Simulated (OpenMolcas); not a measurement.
**GeCl2 (SMILES Cl[Ge]Cl): a chain of runs**

We compute a series of 17 runs (HF/ANO-RCC-VDZP, CASSCF(8,7)/ANO-RCC-VDZP, MC-PDFT[ftrevPBE](8,7)/ANO-RCC-VDZP, CASPT2(8,7)/ANO-RCC-VDZP, CASPT2[IPEA 0.5](8,7)/ANO-RCC-VDZP, RASPT2(8,7)/ANO-RCC-VDZP, MC-PDFT[tBLYP](8,7)/ANO-RCC-VDZP, PC-NEVPT2(8,7)/ANO-RCC-VDZP, and more) of Cl2Ge. 

The results are computed with OpenMolcas 26.06.

2 further runs of the same task are left out: 1 that didn't finish, 1 set aside as unsound or not needed.

### Step 1. The structure to begin with

GeCl2 has 3 atoms, charge 0, and is taken as a singlet. As SMILES, `Cl[Ge]Cl`. Geometry: relaxed at PBE0-D4/def2-TZVP.

Bond lengths: Cl1–Ge2 2.182 Å, Ge2–Cl3 2.182 Å. Angles: Cl1–Ge2–Cl3 100.0°.

### Step 2. The energy at HF/ANO-RCC-VDZP (DKH2) (run 1)

step1.input

```
* Cl2Ge Hartree-Fock

&GATEWAY
  COORD
  3
  angstrom
  Cl      -0.065420      -1.681680       0.422740
  Ge      -0.421210       0.067170      -0.832020
  Cl       0.486630       1.614500       0.409270
  BASIS
  ANO-RCC-VDZP
  GROUP
  NoSym

&SEWARD

&SCF
  PRORBITALS
  1 2
```

Run with:

```bash
export MOLCAS_MEM=1860
pymolcas step1.input > step1.log
```

The program printed, cut to the lines that bear on the results:

```text
--- Start Module: gateway ---
[...]
--- Stop Module: gateway /rc=_RC_ALL_IS_WELL_ ---
--- Start Module: seward ---
[...]
      Basis functions           63
--- Stop Module: seward /rc=_RC_ALL_IS_WELL_ ---
[...]
--- Start Module: scf ---
[...]
       Convergence after  10 Iterations
[...]
::    Total SCF energy                              -3018.9645892741
[...]
      Total spin, S                                     0.0000000000
[...]
      Total electronic charge=   66.000000
      Total            charge=   -0.000000
[...]
      Dipole Moment (debye):
      Origin of the operator (angstrom)=   -0.1141    0.0182   -0.2253
                   X= -1.2300E+00               Y=  1.9653E-01               Z= -2.4297E+00           Total=  2.7304E+00
      Quadrupole Moment (debye*angstrom):
[...]
--- Stop Module: scf /rc=_RC_ALL_IS_WELL_ ---
[...]
```

It took 6.9 s on 1 thread of Intel Xeon 6975P-C (Granite Rapids), shared host; peak memory 0.41 GiB.

### Step 3. The excited states at CASSCF(8,7)/ANO-RCC-VDZP (DKH2, 5 states averaged) (run 2)

step2.inp

```
&GATEWAY
 Coord
 3
 angstrom
 Cl      -0.065420      -1.681680       0.422740
 Ge      -0.421210       0.067170      -0.832020
 Cl       0.486630       1.614500       0.409270
 Basis
 ANO-RCC-VDZP
 Group
 NoSym

&SEWARD

&RASSCF
 FileOrb
 $CurrDir/step1.ScfOrb
 Spin
 1
 Nactel
 8 0 0
 Inactive
 29
 Ras2
 7
 CIRoot
 5 5 1
 OrbListing
 NoCore
```

Run with:

```bash
export MOLCAS_MEM=1860
pymolcas step2.inp > step2.log
```

The program printed:

```text
--- Start Module: gateway ---

                                              &GATEWAY

                       available to each process: 1.9 GB of memory, 1 thread

++    Symmetry information:
      ---------------------

                    Character Table for C1

                             E
                    a        1  x, y, xy, Rz, z, xz, Ry, yz, Rx, I
--

++    Basis set information:
      ----------------------

      Basis set label: CL.ANO-RCC...4S3P1D.

      Electronic valence basis set:
      ------------------
      Associated Effective Charge  17.000000 au
      Associated Actual Charge     17.000000 au
      Nuclear Model: Point charge

      Shell  nPrim  nBasis  Cartesian Spherical Contaminant
         s      17       4        X
         p      12       3        X
         d       5       1                 X

      Basis set label: GE.ANO-RCC...5S4P2D.

      Electronic valence basis set:
      ------------------
      Associated Effective Charge  32.000000 au
      Associated Actual Charge     32.000000 au
      Nuclear Model: Point charge

      Shell  nPrim  nBasis  Cartesian Spherical Contaminant
         s      20       5        X
         p      17       4        X
         d      11       2                 X

      Basis set label: CL.ANO-RCC...4S3P1D.

      Electronic valence basis set:
      ------------------
      Associated Effective Charge  17.000000 au
      Associated Actual Charge     17.000000 au
      Nuclear Model: Point charge

      Shell  nPrim  nBasis  Cartesian Spherical Contaminant
         s      17       4        X
         p      12       3        X
         d       5       1                 X
--

++    Molecular structure info:
      -------------------------

                    ************************************************
                    **** Cartesian Coordinates / bohr, angstrom ****
                    ************************************************

     Center  Label                x              y              z                     x              y              z
        1      CL1             -0.123626      -3.177915       0.798863             -0.065420      -1.681680       0.422740
        2      GE2             -0.795972       0.126933      -1.572290             -0.421210       0.067170      -0.832020
        3      CL3              0.919597       3.050963       0.773408              0.486630       1.614500       0.409270

                    ***************************************
                    *    InterNuclear Distances / bohr    *
                    ***************************************

               1 CL1           2 GE2           3 CL3
    1 CL1      0.000000
    2 GE2      4.122673        0.000000
    3 CL3      6.315685        4.122551        0.000000

                    *******************************************
                    *    InterNuclear Distances / angstrom    *
                    *******************************************

               1 CL1           2 GE2           3 CL3
    1 CL1      0.000000
    2 GE2      2.181625        0.000000
    3 CL3      3.342117        2.181560        0.000000
--

            Nuclear Potential Energy            309.66944780 au

--- Stop Module: gateway /rc=_RC_ALL_IS_WELL_ ---

--- Start Module: seward ---

                                              &SEWARD

                       available to each process: 1.9 GB of memory, 1 thread

               SEWARD will generate:
                  Multipole Moment integrals up to order  2
                  Kinetic Energy integrals
                  Nuclear Attraction integrals (point charge)
                  One-Electron Hamiltonian integrals
                  Velocity integrals
                  Relativistic Douglas-Kroll-Hess integrals:
                    - Parametrization         : EXP
                    - DKH order of Hamiltonian: 2
                    - DKH order of Properties : 0
                         - multipole moment operators
                         - electric potential operators
                         - contact operators
                  Orbital angular momentum around ( -0.2155   0.0344  -0.4257 )
                  Velocity quadrupole around ( -0.2155   0.0344  -0.4257 )
                  Atomic mean-field integrals
                  Two-Electron Repulsion integrals

                   Integrals are discarded if absolute value <: 1.00E-14
                   Integral cutoff threshold is set to       <: 1.00E-16

            Nuclear Potential Energy            309.66944780 au

      Basis set specifications :
      Symmetry species         a
      Basis functions           63

--- Stop Module: seward /rc=_RC_ALL_IS_WELL_ ---
--- Module seward spent 4 seconds ---

--- Start Module: rasscf ---

                                              &RASSCF

                       available to each process: 1.9 GB of memory, 1 thread

      Header of the ONEINT file:
      --------------------------

      OrdInt status: non-squared

      Cartesian coordinates in angstrom:
      -----------------------------------------------------
      No.  Label        X            Y            Z
      -----------------------------------------------------
       1   CL1       -0.06542000  -1.68168000   0.42274000
       2   GE2       -0.42121000   0.06717000  -0.83202000
       3   CL3        0.48663000   1.61450000   0.40927000
      -----------------------------------------------------
      Nuclear repulsion energy =  309.66944780

++    Wave function specifications:
      -----------------------------

[... 36 lines left out ...]
      weights                                0.200 0.200 0.200 0.200 0.200
[... 27 lines left out ...]
                                         RASSCF iterations: Energy and convergence statistics
[... 10 lines left out ...]
      Convergence after 22 iterations
[... 7 lines left out ...]
      Note: transformation to natural orbitals
[... 2 lines left out ...]
      printout of CI-coefficients larger than  0.05 for root  1
      energy=   -3018.988561
      conf/sym  1111111     Coeff  Weight
[... 6 lines left out ...]
      printout of CI-coefficients larger than  0.05 for root  2
      energy=   -3018.820364
      conf/sym  1111111     Coeff  Weight
[... 6 lines left out ...]
      printout of CI-coefficients larger than  0.05 for root  3
      energy=   -3018.794222
      conf/sym  1111111     Coeff  Weight
[... 6 lines left out ...]
      printout of CI-coefficients larger than  0.05 for root  4
      energy=   -3018.763895
      conf/sym  1111111     Coeff  Weight
[... 8 lines left out ...]
      printout of CI-coefficients larger than  0.05 for root  5
      energy=   -3018.760593
      conf/sym  1111111     Coeff  Weight
[... 6 lines left out ...]
      Natural orbitals and occupation numbers for root  1
[... 2 lines left out ...]
      Natural orbitals and occupation numbers for root  2
[... 2 lines left out ...]
      Natural orbitals and occupation numbers for root  3
[... 2 lines left out ...]
      Natural orbitals and occupation numbers for root  4
[... 2 lines left out ...]
      Natural orbitals and occupation numbers for root  5
[... 3 lines left out ...]
      *                                                    Final results                                                     *
[... 2 lines left out ...]
++    Final optimization conditions:
[... 3 lines left out ...]
      RASSCF energy for state  5                  -3018.76059280
[... 9 lines left out ...]
      Final state energy(ies):
[... 2 lines left out ...]
::    RASSCF root number  1 Total energy:  -3018.98856094
::    RASSCF root number  2 Total energy:  -3018.82036392
::    RASSCF root number  3 Total energy:  -3018.79422169
::    RASSCF root number  4 Total energy:  -3018.76389466
::    RASSCF root number  5 Total energy:  -3018.76059280
[... 37 lines left out ...]
      Von Neumann Entropy (Root   1) =  0.31025
[... 30 lines left out ...]
      Dipole Moment (debye):
[... 70 lines left out ...]
      Von Neumann Entropy (Root   2) =  1.16132
[... 30 lines left out ...]
      Dipole Moment (debye):
[... 69 lines left out ...]
      Von Neumann Entropy (Root   3) =  1.35840
[... 30 lines left out ...]
      Dipole Moment (debye):
[... 69 lines left out ...]
      Von Neumann Entropy (Root   4) =  1.22268
[... 30 lines left out ...]
      Dipole Moment (debye):
[... 29 lines left out ...]
      Natural Bond Order analysis for root number:  4

++    Natural Bond Order analysis
      ---------------------------
      Based on LoProp computed density
      -------------------------------------------------------------------------------------
      Atom A       Atom B       Bond Order
      -------------------------------------------------------------------------------------
      NBO located      0.958 non-bonded electrons on atom CL1
      NBO located      0.979 non-bonded electrons on atom CL1
      NBO located      0.999 non-bonded electrons on atom CL1
      NBO located      1.000 non-bonded electrons on atom CL1
      NBO located      1.000 non-bonded electrons on atom CL1
      NBO located      1.000 non-bonded electrons on atom CL1
      NBO located      1.000 non-bonded electrons on atom CL1
      NBO located      0.977 non-bonded electrons on atom GE2
      NBO located      0.998 non-bonded electrons on atom GE2
      NBO located      0.998 non-bonded electrons on atom GE2
      NBO located      0.998 non-bonded electrons on atom GE2
      NBO located      0.999 non-bonded electrons on atom GE2
      NBO located      0.999 non-bonded electrons on atom GE2
      NBO located      1.000 non-bonded electrons on atom GE2
      NBO located      1.000 non-bonded electrons on atom GE2
      NBO located      1.000 non-bonded electrons on atom GE2
      NBO located      1.000 non-bonded electrons on atom GE2
      NBO located      1.000 non-bonded electrons on atom GE2
      NBO located      1.000 non-bonded electrons on atom GE2
      NBO located      1.000 non-bonded electrons on atom GE2
      NBO located      1.000 non-bonded electrons on atom GE2
      NBO located      1.000 non-bonded electrons on atom GE2
      NBO located      0.966 non-bonded electrons on atom CL3
      NBO located      1.016 non-bonded electrons on atom CL3
      NBO located      0.999 non-bonded electrons on atom CL3
      NBO located      1.000 non-bonded electrons on atom CL3
      NBO located      1.000 non-bonded electrons on atom CL3
      NBO located      1.000 non-bonded electrons on atom CL3
      NBO located      1.000 non-bonded electrons on atom CL3
      The remaining    3.902 electrons are to be considered as diffuse
--

--

      Von Neumann Entropy (Root   5) =  1.43767

      Mulliken population analysis for root number:  5
      -----------------------------------------------

++    Molecular charges:
      ------------------

      Mulliken charges per centre and basis function type
      ---------------------------------------------------

                CL1     GE2     CL3
      1s       2.0000  2.0000  2.0000
      2s       1.9998  2.0000  1.9998
      2px      2.0000  2.0000  2.0000
[... 26 lines of this table left out ...]
      N-E     -0.2043  0.4083 -0.2040

      Total electronic charge=   66.000000

      Total            charge=   -0.000000
--

      Expectation values of various properties for root number:  5
      -----------------------------------------------------------

++    Molecular properties:
      ---------------------

      Charge (e):
                      =   -0.0000
      Dipole Moment (debye):
      Origin of the operator (angstrom)=   -0.1141    0.0182   -0.2253
                   X=  1.0983E-01               Y= -1.5779E-02               Z=  2.1638E-01           Total=  2.4317E-01
      Quadrupole Moment (debye*angstrom):
      Origin of the operator (angstrom)=   -0.1141    0.0182   -0.2253
                  XX= -4.2623E+01              XY= -2.0871E-01              XZ= -1.0609E+00              YY= -4.3811E+01
                  YZ=  1.7762E-01              ZZ= -4.4135E+01
      In traceless form (debye*angstrom)
                  XX=  1.3497E+00              XY= -3.1307E-01              XZ= -1.5913E+00              YY= -4.3246E-01
                  YZ=  2.6643E-01              ZZ= -9.1724E-01
--

      LoProp population analysis for root number:  5
      -----------------------------------------------

++    LoProp analysis:
      ----------------

++    Static properties:
      ------------------

      LoProp Charges per center

                   CL1      GE2      CL3
      Nuclear     17.0000  32.0000  17.0000
      Electronic -17.0705 -31.8593 -17.0703

      Total       -0.0705   0.1407  -0.0703
--

      Natural Bond Order analysis for root number:  5

++    Natural Bond Order analysis
      ---------------------------
      Based on LoProp computed density
      -------------------------------------------------------------------------------------
      Atom A       Atom B       Bond Order
      -------------------------------------------------------------------------------------
      NBO located      0.983 non-bonded electrons on atom CL1
      NBO located      0.999 non-bonded electrons on atom CL1
      NBO located      1.000 non-bonded electrons on atom CL1
      NBO located      1.000 non-bonded electrons on atom CL1
      NBO located      1.000 non-bonded electrons on atom CL1
      NBO located      1.000 non-bonded electrons on atom CL1
      NBO located      0.970 non-bonded electrons on atom GE2
      NBO located      0.997 non-bonded electrons on atom GE2
      NBO located      0.998 non-bonded electrons on atom GE2
      NBO located      0.998 non-bonded electrons on atom GE2
      NBO located      0.998 non-bonded electrons on atom GE2
      NBO located      0.999 non-bonded electrons on atom GE2
      NBO located      0.999 non-bonded electrons on atom GE2
      NBO located      1.000 non-bonded electrons on atom GE2
      NBO located      1.000 non-bonded electrons on atom GE2
      NBO located      1.000 non-bonded electrons on atom GE2
      NBO located      1.000 non-bonded electrons on atom GE2
      NBO located      1.000 non-bonded electrons on atom GE2
      NBO located      1.000 non-bonded electrons on atom GE2
      NBO located      1.000 non-bonded electrons on atom GE2
      NBO located      1.000 non-bonded electrons on atom GE2
      NBO located      0.983 non-bonded electrons on atom CL3
      NBO located      0.999 non-bonded electrons on atom CL3
      NBO located      1.000 non-bonded electrons on atom CL3
      NBO located      1.000 non-bonded electrons on atom CL3
      NBO located      1.000 non-bonded electrons on atom CL3
      NBO located      1.000 non-bonded electrons on atom CL3
      The remaining    5.773 electrons are to be considered as diffuse
--

--

      Average orbitals are written to the RASORB file
      Natural orbitals for root   1 are written to the RASORB.1 file
      Natural orbitals for root   2 are written to the RASORB.2 file
      Natural orbitals for root   3 are written to the RASORB.3 file
      Natural orbitals for root   4 are written to the RASORB.4 file
      Natural orbitals for root   5 are written to the RASORB.5 file
      Spin density orbitals for root   1 are written to the SPDORB.1 file
      Spin density orbitals for root   2 are written to the SPDORB.2 file
      Spin density orbitals for root   3 are written to the SPDORB.3 file
      Spin density orbitals for root   4 are written to the SPDORB.4 file
      Spin density orbitals for root   5 are written to the SPDORB.5 file

--- Stop Module: rasscf /rc=_RC_ALL_IS_WELL_ ---
           step2.RasOrb step2.RasOrb.1 step2.RasOrb.2 step2.RasOrb.3 step2.RasOrb.4 step2.RasOrb.5 step2.rasscf.h5 step2.SpdOrb.1 step2.SpdOrb.2 step2.SpdOrb.3 step2.SpdOrb.4
           step2.SpdOrb.5 xmldump
--- Module rasscf spent 4 seconds ---

.##################.
.# Happy landing! #.
.##################.

    Timing: Wall=9.18 User=8.31 System=0.85
```

It took 9.6 s on 1 thread of Intel Xeon 6975P-C (Granite Rapids), shared host; peak memory 0.41 GiB.

The roots found:

| excited state | energy (eV) |
| --- | --- |
| 1 | 4.577 |
| 2 | 5.288 |
| 3 | 6.113 |
| 4 | 6.203 |

Runs 3 to 10 aren't shown in full; the table further down has their settings and results.

### Step 4. The vertical excitations at CASPT2(8,7)/ANO-RCC-VDZP (DKH2, ipea shift 0.25 Eh, pt2 variant XMS, 5 states averaged) (run 11)

step11.input

```
&GATEWAY
  Coord
  3
  angstrom
  Cl      -0.065420      -1.681680       0.422740
  Ge      -0.421210       0.067170      -0.832020
  Cl       0.486630       1.614500       0.409270
  Basis = ANO-RCC-VDZP
  Group = NoSym

&SEWARD

&RASSCF
  FileOrb = $CurrDir/step2.RasOrb
  Spin = 1
  Nactel = 8 0 0
  Inactive = 29
  Ras2 = 7
  CIRoot = 5 5 1
  OrbListing = NoCore

&CASPT2
  XMultistate = all
  Imaginary = 0.2
  Properties
```

Run with:

```bash
export MOLCAS_MEM=1860
pymolcas step11.input > step11.log
```

The program printed, cut to the lines that bear on the results:

```text
--- Start Module: gateway ---
[...]
      Basis functions           63
[...]
--- Start Module: rasscf ---
[...]
      Number of active orbitals                  7
[...]
      Spin quantum number                      0.0
[...]
      Active orbitals                            7
[...]
      Number of CSFs                           490
[...]
      Number of root(s) required                 5
[...]
      Convergence after  5 iterations
[...]
      printout of CI-coefficients larger than  0.05 for root  1
      energy=   -3018.988562
      conf/sym  1111111     Coeff  Weight
             1  2222000  -0.95558 0.91314
             3  2220200   0.05634 0.00317
             6  2220020   0.05899 0.00348
             7  222u00d   0.11551 0.01334
            13  22u20d0  -0.07012 0.00492
            23  22ud0ud  -0.07666 0.00588
[...]
      Natural orbitals and occupation numbers for root  1
      sym 1:   1.987115   1.989289   1.978278   1.963996   0.029193   0.023306   0.028824
      Natural orbitals and occupation numbers for root  2
      sym 1:   1.996683   1.993886   1.959009   1.005765   1.006506   0.018307   0.019844
      Natural orbitals and occupation numbers for root  3
      sym 1:   1.942608   1.075514   1.961325   1.940551   0.981734   0.052745   0.045523
      Natural orbitals and occupation numbers for root  4
      sym 1:   1.997409   1.987105   1.022221   1.927752   1.010761   0.019708   0.035044
      Natural orbitals and occupation numbers for root  5
      sym 1:   1.266307   1.918905   1.959104   1.898092   0.818406   0.053769   0.085416
      ************************************************************************************************************************
      *                                                    Final results                                                     *
[...]
::    RASSCF root number  1 Total energy:  -3018.98856172
::    RASSCF root number  2 Total energy:  -3018.82036409
[...]
      Dipole Moment (debye):
      Origin of the operator (angstrom)=   -0.1141    0.0182   -0.2253
                   X=  1.3363E-01               Y= -1.9331E-02               Z=  2.6331E-01           Total=  2.9591E-01
      Quadrupole Moment (debye*angstrom):
[...]
::    XMS-CASPT2 Root  2     Total energy:  -3019.15620047
::    XMS-CASPT2 Root  3     Total energy:  -3019.11603107
::    XMS-CASPT2 Root  4     Total energy:  -3019.10171280
::    XMS-CASPT2 Root  5     Total energy:  -3019.08736712
[...]
```

Run time: 11 s. Hardware: 1 thread of Intel Xeon 6975P-C (Granite Rapids), shared host; peak memory 0.41 GiB.

The roots found:

| excited state | energy (eV) |
| --- | --- |
| 1 | 4.375 |
| 2 | 5.468 |
| 3 | 5.858 |
| 4 | 6.248 |

Runs 12 to 16 aren't shown in full; the table further down has their settings and results.

(Part 1 of 2 ends here.)
